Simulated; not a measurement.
# GaN: properties of a relaxed candidate, part 2 of 3

This session takes a relaxed cell of GaN and sets out to see whether it has a gap, which orbitals make up the states near it and how charge is shared, tighten the relaxation, test it by its phonons and get the carriers' masses.

DFT PBE, scalar-relativistic, plane waves, PAW. The steps go on from the part before.

**4. Tight relaxation for the response runs, on the response runs' mesh and smearing**

Input file input.yaml:

```yaml
crystal:
  lattice:
    - [5.5349382994, 0.0, 0.0]
    - [0.0, 5.5349382994, 0.0]
    - [0.0, 0.0, 3.2141444966]
  atoms:
    - { symbol: Ga, position: [0.6794024823, 0.6794024823, 0.0] }
    - { symbol: Ga, position: [0.1794024823, 0.8205975177, 0.5] }
    - { symbol: Ga, position: [0.8205975177, 0.1794024823, 0.5] }
    - { symbol: Ga, position: [0.3205975177, 0.3205975177, 0.0] }
    - { symbol: "N", position: [0.8178022195, 0.8178022195, 0.5] }
    - { symbol: "N", position: [0.1821977805, 0.1821977805, 0.5] }
    - { symbol: "N", position: [0.6821977805, 0.3178022195, 0.0] }
    - { symbol: "N", position: [0.3178022195, 0.6821977805, 0.0] }
basis:
  ecutwfc: 420
kpoints:
  mp_grid: { grid: [6, 6, 8] }
hamiltonian:
  xc: pbe
scf:
  occupations: { method: fixed }
output:
  forces: true
  stress: true
  eigenvalues: true
relax:
  adjacent_minimum: "off"
  f_tol: 0.001
  max_steps: 60
  cell: { stress_tol: 0.01 }
```

Started as:

```
$ dft run input.yaml --threads 1 --pin off --max-ram 2560MiB --backend cpu --events-out ev --progress --plain --runs-dir out
```

Standard output:

```text
Warning: RAYON_NUM_THREADS=1 ignored (pool sized by the plan → 1); use --threads N
Engine: dft, aarch64-unknown-linux-gnu
Pseudopotentials: kind: paw
Pseudopotential: Ga, paw, valence charge 13, recommended cutoff 420 eV (normal), Ga.paw
Pseudopotential: N, paw, valence charge 5, recommended cutoff 420 eV (normal), N.paw
Functional definition: PBE
  parameter kappa = 0.804
  parameter beta = 0.06672455060314922
  exchange = pbe_x(kappa = kappa, mu = beta*pi^2/3)
  correlation = pbe_c(beta = beta)
Crystal: 8 atoms, lattice volume = 98.467 Å³
Basis set: ecut = 420 eV, 1951 PW (Γ), exchange–correlation on 80×80×48 points (8 copies of the dense FFT grid, shifted against one another)
Bands: 44, of which v1, the nominal top of the filled ones, is band 36 counted from 1 (35 counted from 0)
Symmetry: 16 space group operations
Space group: P42/mnm (ITA 136), of the structure as read, at distance tolerance 4.6e-5 Å
k-points: 50 of 288
Non-local potential: Ga, projectors of the file, l = 0: 2, l = 1: 2, l = 2: 3, l = 3: 1
Non-local potential: N, projectors of the file, l = 0: 2, l = 1: 2, l = 2: 1
PAW form: soft (Blöchl's): semilocal exchange-correlation on the pseudo side does not see the compensation charge
PAW one-centre angular grid: Ga, 590 points (default); XC on 64 Gauss nodes
PAW one-centre angular grid: N, 110 points (default); XC on 64 Gauss nodes
Initial density: superposition of atomic densities (neutral atoms: chi_scale 0, normalization atom), corrected by the library's trained network
Initial wavefunctions: pseudopotential atomic-orbital guess
Functional: x = pbe(κ = 0.804, μ = 0.2195149727645171), c = pbe(β = 0.06672455060314922)
SCF iter   1: F=—  HF=-16671.299165 eV  |F-HF|=—  |Δ(HF+E_count)|=         —  Δρ=1.29e-3  dr2=8.00e-4  ethr=1.77e-3  ⟨swp⟩=4.9  Hψ=6871  notcnv=0  defer=288
preconditioner: auto → Resta (q_TF=auto, 2.590 Å⁻¹)  ε∞=4.8  [insulator: Δε(μ)=1.729 eV  Ē_g=16.300 eV  n_scr=38 (ndim 8)  ℏωp=31.8 eV  f_vac=0.029  ε∞_Penn≈4.8]
SCF iter   2: F=—  HF=-16671.299942 eV  |F-HF|=—  |Δ(HF+E_count)|=   7.78e-4  Δρ=6.95e-4  dr2=2.16e-4  ethr=1.11e-6  ⟨swp⟩=2.0  Hψ=4506  notcnv=0  defer=297
SCF iter   3: F=—  HF=-16671.300189 eV  |F-HF|=—  |Δ(HF+E_count)|=   2.47e-4  Δρ=2.36e-4  dr2=4.67e-5  ethr=3.00e-7  ⟨swp⟩=2.0  Hψ=3816  notcnv=0  defer=288
SCF iter   4: F=—  HF=-16671.300199 eV  |F-HF|=—  |Δ(HF+E_count)|=   1.06e-5  Δρ=7.57e-5  dr2=7.16e-6  ethr=6.48e-8  ⟨swp⟩=2.0  Hψ=3760  notcnv=0  defer=183
SCF iter   5: F=—  HF=-16671.300208 eV  |F-HF|=—  |Δ(HF+E_count)|=   8.14e-6  Δρ=3.19e-5  dr2=1.08e-6  ethr=9.94e-9  ⟨swp⟩=2.0  Hψ=3281  notcnv=0  defer=208
SCF iter   6: F=-16671.300209 eV  HF=-16671.300209 eV  |F-HF|=1.58e-8  |Δ(HF+E_count)|=   1.35e-6  Δρ=5.38e-6  dr2=2.64e-8  ethr=1.39e-10  ⟨swp⟩=8.5  Hψ=10928  notcnv=0
SCF 1 converged in 6 iterations: F = -16671.300209 eV  dr2 = 2.64e-8
relax step   1: F+E_penalty+E_count = -16671.30020892 eV  Δ(F+E_penalty+E_count) = +0.000e0 eV  max|allowed force component| = 1.714e-3 eV/Å  Δτ_max = 0.0000 Å  P = +0.000 GPa  Ω = 98.467 Å³  (6 SCF iters, dr2 threshold 1.00e-7 eV, accepted)
Initial density: handed on by an earlier stage of this run
Initial wavefunctions: those handed on with the density
iter 1 solved again at ethr=2.92e-10 eV; its pass at ethr=3.10e-3 eV (dr2=2.10e-7 eV) is discarded
SCF iter   1: F=—  HF=-16671.300229 eV  |F-HF|=—  |Δ(HF+E_count)|=         —  Δρ=2.85e-5  dr2=2.09e-7  ethr=2.92e-10  ⟨swp⟩=2.1  Hψ=6817  notcnv=0
preconditioner: auto → Resta (q_TF=auto, 2.590 Å⁻¹)  ε∞=4.8  [insulator: Δε(μ)=1.738 eV  Ē_g=16.296 eV  n_scr=38 (ndim 8)  ℏωp=31.8 eV  f_vac=0.030  ε∞_Penn≈4.8]
SCF iter   2: F=—  HF=-16671.300210 eV  |F-HF|=—  |Δ(HF+E_count)|=   1.81e-5  Δρ=1.46e-5  dr2=5.75e-8  ethr=2.91e-10  ⟨swp⟩=2.0  Hψ=3838  notcnv=0
SCF iter   3: F=—  HF=-16671.300210 eV  |F-HF|=—  |Δ(HF+E_count)|=   1.77e-9  Δρ=1.20e-6  dr2=1.39e-9  ethr=7.99e-11  ⟨swp⟩=2.0  Hψ=3331  notcnv=0
SCF iter   4: F=—  HF=-16671.300210 eV  |F-HF|=—  |Δ(HF+E_count)|=   1.17e-9  Δρ=6.92e-7  dr2=4.68e-10  ethr=1.00e-12  ⟨swp⟩=6.9  Hψ=10029  notcnv=0
SCF iter   5: F=-16671.300210 eV  HF=-16671.300210 eV  |F-HF|=3.64e-12  |Δ(HF+E_count)|=  1.38e-10  Δρ=2.14e-7  dr2=6.10e-11  ethr=1.00e-12  ⟨swp⟩=4.1  Hψ=7824  notcnv=0
SCF 2 converged in 5 iterations: F = -16671.300210 eV  dr2 = 6.10e-11
relax step   2: F+E_penalty+E_count = -16671.30021043 eV  Δ(F+E_penalty+E_count) = -1.511e-6 eV  max|allowed force component| = 1.064e-3 eV/Å  Δτ_max = 0.0001 Å  P = +0.000 GPa  Ω = 98.467 Å³  energy of the carried Pulay correction = +1.148e-6 eV  (5 SCF iters, dr2 threshold 1.84e-10 eV, accepted)
iter 1 solved again at ethr=5.89e-11 eV; its pass at ethr=3.10e-3 eV (dr2=4.24e-8 eV) is discarded
SCF iter   1: F=—  HF=-16671.300228 eV  |F-HF|=—  |Δ(HF+E_count)|=         —  Δρ=8.97e-6  dr2=8.29e-8  ethr=5.89e-11  ⟨swp⟩=3.0  Hψ=8563  notcnv=0
SCF iter   2: F=—  HF=-16671.300209 eV  |F-HF|=—  |Δ(HF+E_count)|=   1.83e-5  Δρ=4.69e-6  dr2=2.19e-8  ethr=5.89e-11  ⟨swp⟩=2.0  Hψ=3837  notcnv=0
SCF iter   3: F=—  HF=-16671.300209 eV  |F-HF|=—  |Δ(HF+E_count)|=   7.08e-9  Δρ=7.82e-7  dr2=3.46e-10  ethr=3.05e-11  ⟨swp⟩=2.7  Hψ=3778  notcnv=0
SCF iter   4: F=-16671.300209 eV  HF=-16671.300209 eV  |F-HF|=3.64e-12  |Δ(HF+E_count)|=  2.18e-11  Δρ=1.62e-7  dr2=3.04e-11  ethr=1.00e-12  ⟨swp⟩=6.2  Hψ=9706  notcnv=0
SCF 3 converged in 4 iterations: F = -16671.300209 eV  dr2 = 3.04e-11
relax step   3: F+E_penalty+E_count = -16671.30020920 eV  Δ(F+E_penalty+E_count) = +1.236e-6 eV  max|allowed force component| = 3.732e-4 eV/Å  Δτ_max = 0.0001 Å  P = -0.000 GPa  Ω = 98.467 Å³  energy of the carried Pulay correction = -2.410e-7 eV  (4 SCF iters, dr2 threshold 7.07e-11 eV, accepted)
Initial wavefunctions: pseudopotential atomic-orbital guess (no wavefunctions were taken with the density)
iter 1 solved again at ethr=2.89e-8 eV; its pass at ethr=3.10e-3 eV (dr2=2.08e-5 eV) is discarded
SCF iter   1: F=—  HF=-16671.300232 eV  |F-HF|=—  |Δ(HF+E_count)|=         —  Δρ=1.07e-6  dr2=3.31e-10  ethr=2.89e-8  ⟨swp⟩=3.1  Hψ=12809  notcnv=0  defer=296
eigensolver tolerance schedule: the retry pair's looser diagonalisation over-reported the residual by 62960.86 of it (diagonalisation noise at 1.42 of the residual, at the tolerance the schedule requests for it); recorded, not acted on — ethr = c·dr2/N_el stays at c = 1.0e-1
preconditioner: auto → Resta (q_TF=auto, 2.590 Å⁻¹)  ε∞=4.8  [insulator: Δε(μ)=1.738 eV  Ē_g=16.299 eV  n_scr=38 (ndim 8)  ℏωp=31.8 eV  f_vac=0.030  ε∞_Penn≈4.8]
SCF iter   2: F=—  HF=-16671.300211 eV  |F-HF|=—  |Δ(HF+E_count)|=   2.09e-5  Δρ=5.22e-7  dr2=9.17e-11  ethr=1.00e-12  ⟨swp⟩=3.6  Hψ=5409  notcnv=0  defer=225
SCF iter   3: F=—  HF=-16671.300211 eV  |F-HF|=—  |Δ(HF+E_count)|=  3.27e-11  Δρ=3.37e-7  dr2=2.61e-11  ethr=1.00e-12  ⟨swp⟩=1.0  Hψ=2037  notcnv=0  defer=225
SCF iter   4: F=—  HF=-16671.300211 eV  |F-HF|=—  |Δ(HF+E_count)|=  5.09e-11  Δρ=1.09e-7  dr2=4.02e-12  ethr=1.00e-12  ⟨swp⟩=1.0  Hψ=2037  notcnv=0  defer=225
SCF iter   5: F=-16671.300211 eV  HF=-16671.300211 eV  |F-HF|=3.64e-12  |Δ(HF+E_count)|=  7.28e-12  Δρ=5.41e-8  dr2=8.43e-13  ethr=1.00e-12  ⟨swp⟩=10.5  Hψ=11446  notcnv=0
SCF 4 converged in 5 iterations: F = -16671.300211 eV  dr2 = 8.43e-13
relax step   4: F+E_penalty+E_count = -16671.30021114 eV  Δ(F+E_penalty+E_count) = -1.946e-6 eV  max|allowed force component| = 3.749e-4 eV/Å  Δτ_max = 0.0000 Å  P = -0.000 GPa  Ω = 98.467 Å³  stress off target by 4.05e-3 GPa  SCF on the basis re-selected at this cell (its energy is not comparable with the rows above)  (5 SCF iters)
basis re-selected at this cell: Δ(F+E_penalty+E_count) = -1.946e-6 eV, ΔP = +0.000 GPa vs the last step (what re-selecting the basis moved, of the pressure what is left beyond the Pulay correction that the steps carried, after the strain that the cell walked since its last selection, with what the two solves' SCF thresholds leave and, on support functions, any second-order correction that the steps lacked; it is no measure of the basis error at this ecutwfc). This SCF's stress stands 4.05e-3 GPa from its target on what of the cell is left free (relax.cell.stress_tol is 1.00e-2 GPa) and its largest allowed force component is 3.75e-4 eV/Å (relax.f_tol is 1.00e-3 eV/Å): within both
SCF converged after 5 iterations
Free energy (F): -16671.300211 eV
Harris-Foulkes:  -16671.300211 eV  (|F-HF|=3.64e-12)
Internal energy: -16671.300211 eV  (E = F + TS)
E sigma→0 (E₀):  -16671.300211 eV
Fermi energy:    8.580188 eV
--- Per-component energies (eV) ---
  E_band       = -93.556383
  E_kinetic    = 983.818038
  E_local      = -8246.104962  (includes V_loc(G=0)·N_el)
  E_nonlocal   = 1897.582916
  E_hartree    = 3777.950345
  E_xc         = -513.190810
  E_vxc        = -533.827728  (∫ρ·V_xc dr)
  E_paw        = -8482.012023  (= ΣΔE_a)
  E_vpaw       = -1750.925348  (= ΣTr[D̂ρ^β])
  E_aug_tail   = 0.000038  (compensation charges beyond the density's cutoff)
  E_ewald      = -6089.343753
  E_smearing   = -0.000000  (= −TS)
  E_closure    = 0.000000  (closes the sum)
  Σ components = -16671.300211   (vs F -16671.300211, Δ=0.00e0)
--- Forces (eV/Å), atoms counted from 1 ---
  atom   1  Ga    -0.00031240    -0.00031240     0.00000000
  atom   2  Ga    -0.00031240     0.00031240     0.00000000
  atom   3  Ga     0.00031240    -0.00031240     0.00000000
  atom   4  Ga     0.00031240     0.00031240     0.00000000
  atom   5  N      0.00037486     0.00037486     0.00000000
  atom   6  N     -0.00037486    -0.00037486     0.00000000
  atom   7  N     -0.00037486     0.00037486     0.00000000
  atom   8  N      0.00037486    -0.00037486     0.00000000
  max |Σ_I F_I| component: 5.31e-18 eV/Å
--- Stress (GPa, compression-positive) ---
       -0.002442       0.000000       0.000000
        0.000000      -0.002442       0.000000
        0.000000       0.000000       0.004051
  P = ⅓ Tr σ = -0.0003 GPa (-0.003 kbar)
--- Band table (eV; the first three rows and the last of 50) ---
  k-point 0: bands = ["-7.0768", "-6.3219", "-6.3219", "-6.1642", "-4.8839", "-4.8826", "-4.8326", "-4.8326", "-4.7679", "-4.7364", "-4.7364", "-4.7005", "-4.6499", "-4.6334", "-4.6198", "-4.5774", "-4.5415", "-4.5415", "-4.5396", "-4.5396", "-4.5182", "-3.2434", "-3.2434", "-3.2314", "1.6821", "3.5069", "3.8105", "3.8105", "6.0109", "6.0180", "7.5693", "7.5693", "8.4277", "8.4695", "8.5802", "8.5802", "10.3179", "13.1876", "13.1876", "13.5055", "15.6553", "16.7430", "17.6898", "17.7272"]
  k-point 1: bands = ["-6.9734", "-6.2930", "-6.2930", "-6.1665", "-4.8995", "-4.8329", "-4.8123", "-4.8123", "-4.7589", "-4.7360", "-4.7360", "-4.7069", "-4.6576", "-4.6268", "-4.5989", "-4.5830", "-4.5627", "-4.5627", "-4.5355", "-4.5226", "-4.5226", "-3.1644", "-3.1644", "-3.1422", "1.8231", "3.7022", "3.8774", "3.8774", "5.2943", "5.8746", "6.9507", "6.9507", "7.5011", "8.2991", "8.4605", "8.4605", "11.2073", "13.7759", "13.7759", "14.4487", "15.0283", "16.6805", "17.4499", "17.8507"]
  k-point 2: bands = ["-6.7192", "-6.2314", "-6.2314", "-6.1810", "-4.8891", "-4.7668", "-4.7668", "-4.7341", "-4.7317", "-4.7317", "-4.7274", "-4.7235", "-4.6561", "-4.6429", "-4.6000", "-4.5838", "-4.5838", "-4.5773", "-4.5011", "-4.5011", "-4.4745", "-3.0008", "-2.9435", "-2.9435", "2.2553", "3.8746", "3.8746", "4.0232", "4.2629", "5.2722", "6.0193", "6.0193", "6.1597", "7.8749", "8.0791", "8.0791", "12.5093", "14.1374", "14.8182", "14.8182", "15.7931", "16.5065", "17.0342", "17.4747"]
  k-point 49: bands = ["-6.2442", "-6.2442", "-6.1533", "-6.1533", "-4.7588", "-4.7588", "-4.7403", "-4.7403", "-4.7279", "-4.7279", "-4.6727", "-4.6727", "-4.6502", "-4.6502", "-4.6472", "-4.6472", "-4.5447", "-4.5447", "-4.4646", "-4.4646", "-3.4432", "-3.4432", "-2.7214", "-2.7214", "2.0527", "2.0527", "2.4753", "2.4753", "5.8183", "5.8183", "6.9170", "6.9170", "7.1272", "7.1272", "7.1978", "7.1978", "12.8707", "12.8707", "13.0621", "13.0621", "15.8100", "15.8100", "16.4911", "16.4911"]
--- Relaxed structure (3 steps of the walk, 3 accepted, 1 SCFs on fresh bases) ---
  F+E_penalty+E_count = -16671.30021114 eV   max|allowed force component| = 3.749e-4 eV/Å   (the final SCF, on the basis selected at the relaxed cell)
  cell:  # Å, volume = 98.4671 Å³
    - [5.535005471944482, 0.0, 0.0]
    - [0.0, 5.535005471944482, 0.0]
    - [0.0, 0.0, 3.2140692231552883]
  atoms:
    - { symbol: Ga, position: [0.6794195870768496, 0.6794195870768496, 0.0] }
    - { symbol: Ga, position: [0.17941958707684966, 0.8205804129231502, 0.49999999999999994] }
    - { symbol: Ga, position: [0.8205804129231502, 0.17941958707684966, 0.49999999999999994] }
    - { symbol: Ga, position: [0.32058041292315026, 0.32058041292315026, 0.0] }
    - { symbol: N, position: [0.8178035662968237, 0.8178035662968237, 0.49999999999999994] }
    - { symbol: N, position: [0.18219643370317604, 0.18219643370317604, 0.49999999999999994] }
    - { symbol: N, position: [0.6821964337031761, 0.3178035662968238, 0.0] }
    - { symbol: N, position: [0.3178035662968238, 0.6821964337031761, 0.0] }
```

Run time: 54 s. Hardware: 1 thread of Arm Neoverse V1, shared host; peak memory 0.45 GiB.

Relaxation path:

```csv
step,E - E(step 1) (eV/cell),largest force component (eV/Å),pressure (GPa),volume (Å³)
1,0.0000,0.0017,0.00,98.47
2,0.0000,0.0011,0.00,98.47
3,0.0000,0.0004,0.00,98.47
4,0.0000,0.0004,0.00,98.47
```

Step 1 is the start. Step 4 repeats the geometry before it on a plane-wave basis chosen anew for that cell, so its energy need not be comparable with the rows above.

|  | before | after | change |
| --- | --- | --- | --- |
| a (Å) | 5.535 | 5.535 | 0.0 % |
| b (Å) | 5.535 | 5.535 | 0.0 % |
| c (Å) | 3.214 | 3.214 | 0.0 % |
| volume (Å³/atom) | 12.31 | 12.31 | 0.0 % |
| shortest distance (Å) | 1.938 | 1.938 | 0.0 % |
| space group (0.01 Å) | P4_2/mnm | P4_2/mnm | same |

Forces and stress were held to the start's 16 operations: a distortion of lower symmetry was not tested.

**5. Phonon dispersion**

Input file input.yaml:

```yaml
crystal:
  lattice:
    - [5.5350054719, 0.0, 0.0]
    - [0.0, 5.5350054719, 0.0]
    - [0.0, 0.0, 3.2140692232]
  atoms:
    - { symbol: Ga, position: [0.6794195871, 0.6794195871, 0.0] }
    - { symbol: Ga, position: [0.1794195871, 0.8205804129, 0.5] }
    - { symbol: Ga, position: [0.8205804129, 0.1794195871, 0.5] }
    - { symbol: Ga, position: [0.3205804129, 0.3205804129, 0.0] }
    - { symbol: "N", position: [0.8178035663, 0.8178035663, 0.5] }
    - { symbol: "N", position: [0.1821964337, 0.1821964337, 0.5] }
    - { symbol: "N", position: [0.6821964337, 0.3178035663, 0.0] }
    - { symbol: "N", position: [0.3178035663, 0.6821964337, 0.0] }
basis:
  ecutwfc: 420
kpoints:
  mp_grid: { grid: [6, 6, 8] }
hamiltonian:
  xc: pbe
scf:
  occupations: { method: fixed }
output:
  eigenvalues: true
phonons:
  method: dfpt
  dielectric: true
  rigid_motions: translations
  eigenvectors: true
  qmesh: [1, 1, 2]
  temperatures: { t_max: 1000, t_step: 100 }
  qpath:
    path:
      - [[0.0, 0.0, 0.0], [0.0, 0.5, 0.0], [0.5, 0.5, 0.0], [0.0, 0.0, 0.0], [0.0, 0.0, 0.5], [0.0, 0.5, 0.5], [0.5, 0.5, 0.5], [0.0, 0.0, 0.5]]
      - [[0.0, 0.5, 0.0], [0.0, 0.5, 0.5]]
      - [[0.5, 0.5, 0.0], [0.5, 0.5, 0.5]]
    npoints: 8
```

Started as:

```
$ dft run input.yaml --threads 1 --pin off --max-ram 2560MiB --backend cpu --events-out ev --progress --plain --runs-dir out
```

Standard output:

```text
Warning: phonons: the dynamical matrix that this run interpolates holds no multipole term above the dipole-dipole one, and a site of this crystal is no centre of inversion, so its interpolated transverse optical and acoustic branches and sound speeds can stay off near Gamma, and the density of states and the thermodynamics with them. What a run solves at a wave vector of phonons.qpoints, Gamma apart, where the deck admits one, is free of this, and under fd what a larger phonons.supercell samples
Warning: RAYON_NUM_THREADS=1 ignored (pool sized by the plan → 1); use --threads N
Engine: dft, aarch64-unknown-linux-gnu
Pseudopotentials: kind: paw
Pseudopotential: Ga, paw, valence charge 13, recommended cutoff 420 eV (normal), Ga.paw
Pseudopotential: N, paw, valence charge 5, recommended cutoff 420 eV (normal), N.paw
Functional definition: PBE
  parameter kappa = 0.804
  parameter beta = 0.06672455060314922
  exchange = pbe_x(kappa = kappa, mu = beta*pi^2/3)
  correlation = pbe_c(beta = beta)
Crystal: 8 atoms, lattice volume = 98.467 Å³
Basis set: ecut = 420 eV, 1951 PW (Γ), exchange–correlation on 80×80×48 points (8 copies of the dense FFT grid, shifted against one another)
Bands: 44, of which v1, the nominal top of the filled ones, is band 36 counted from 1 (35 counted from 0)
Symmetry: 16 space group operations
k-points: 148 of 288 (irreducible under 1 space group operation, time reversal used)
Non-local potential: Ga, projectors of the file, l = 0: 2, l = 1: 2, l = 2: 3, l = 3: 1
Non-local potential: N, projectors of the file, l = 0: 2, l = 1: 2, l = 2: 1
PAW form: soft (Blöchl's): semilocal exchange-correlation on the pseudo side does not see the compensation charge
PAW one-centre angular grid: Ga, 590 points (default); XC on 64 Gauss nodes
PAW one-centre angular grid: N, 110 points (default); XC on 64 Gauss nodes
Initial density: superposition of atomic densities (neutral atoms: chi_scale 0, normalization atom), corrected by the library's trained network
Initial wavefunctions: pseudopotential atomic-orbital guess
Functional: x = pbe(κ = 0.804, μ = 0.2195149727645171), c = pbe(β = 0.06672455060314922)
SCF iter   1: F=—  HF=-16671.299150 eV  |F-HF|=—  |Δ(HF+E_count)|=         —  Δρ=1.29e-3  dr2=7.99e-4  ethr=1.77e-3  ⟨swp⟩=5.0  Hψ=20386  notcnv=0  defer=855
preconditioner: auto → Resta (q_TF=auto, 2.590 Å⁻¹)  ε∞=4.8  [insulator: Δε(μ)=1.729 eV  Ē_g=16.299 eV  n_scr=38 (ndim 8)  ℏωp=31.8 eV  f_vac=0.029  ε∞_Penn≈4.8]
SCF iter   2: F=—  HF=-16671.299922 eV  |F-HF|=—  |Δ(HF+E_count)|=   7.72e-4  Δρ=6.95e-4  dr2=2.16e-4  ethr=1.11e-6  ⟨swp⟩=2.0  Hψ=13331  notcnv=0  defer=882
SCF iter   3: F=—  HF=-16671.300168 eV  |F-HF|=—  |Δ(HF+E_count)|=   2.46e-4  Δρ=2.36e-4  dr2=4.65e-5  ethr=3.00e-7  ⟨swp⟩=2.0  Hψ=11356  notcnv=0  defer=858
SCF iter   4: F=—  HF=-16671.300199 eV  |F-HF|=—  |Δ(HF+E_count)|=   3.05e-5  Δρ=7.56e-5  dr2=7.14e-6  ethr=6.46e-8  ⟨swp⟩=2.0  Hψ=11150  notcnv=0  defer=538
SCF iter   5: F=—  HF=-16671.300209 eV  |F-HF|=—  |Δ(HF+E_count)|=   1.02e-5  Δρ=3.19e-5  dr2=1.08e-6  ethr=9.92e-9  ⟨swp⟩=2.0  Hψ=9793  notcnv=0  defer=468
SCF iter   6: F=—  HF=-16671.300211 eV  |F-HF|=—  |Δ(HF+E_count)|=   2.40e-6  Δρ=5.35e-6  dr2=2.64e-8  ethr=1.50e-9  ⟨swp⟩=2.0  Hψ=10944  notcnv=0  defer=464
SCF iter   7: F=—  HF=-16671.300211 eV  |F-HF|=—  |Δ(HF+E_count)|=   2.03e-8  Δρ=9.86e-7  dr2=1.07e-9  ethr=3.67e-11  ⟨swp⟩=2.0  Hψ=10755  notcnv=0  defer=464
SCF iter   8: F=—  HF=-16671.300211 eV  |F-HF|=—  |Δ(HF+E_count)|=  5.17e-10  Δρ=3.09e-7  dr2=1.29e-10  ethr=1.49e-12  ⟨swp⟩=2.0  Hψ=11374  notcnv=0  defer=464
SCF iter   9: F=-16671.300211 eV  HF=-16671.300211 eV  |F-HF|=3.64e-12  |Δ(HF+E_count)|=  6.18e-11  Δρ=1.38e-7  dr2=1.49e-11  ethr=1.00e-12  ⟨swp⟩=11.5  Hψ=35714  notcnv=0
SCF 1 converged in 9 iterations: F = -16671.300211 eV  dr2 = 1.49e-11
DFPT response loops at Γ: preconditioner auto → Resta (q_TF=auto, 2.590 Å⁻¹)  ε∞=5.9 (no band partly filled); β = 1.00, the filter's whole step (`scf.mixing.beta` (0.50) is not read by the response loops at its default; to damp them type it under 1.00, their step now; it binds the ground state too); Broyden in place of MSR1
the run's response loops start from zero, take more passes and end by a threshold: the memory limit or budget leaves too little room for the subspace of the ground state's own states beside the solves, or none could be made (phonons.method)
WARN: field response: the 6×6×8 k-mesh looks too coarse for the field response at k = (0.0000, 0.0000, 0.0000), direct gap 1.738 eV: take ε∞, Z* and everything formed from them as unconverged in the mesh. The response there varies over an interband length of 2.49 Å as this mesh's differences read it, which a coarse mesh reads short; the mesh's real-space period, 25.7 Å, is under 14 times that, 34.8 Å: for the points inside a basis there was no room: the run's memory limit does not hold the making of the basis; else type a denser kpoints.mp_grid, and compare
```

It took 20 min on 1 thread of Arm Neoverse V1, shared host.

The run hit its time limit, so its numbers aren't used.

(Continued in part 3 of 3.)
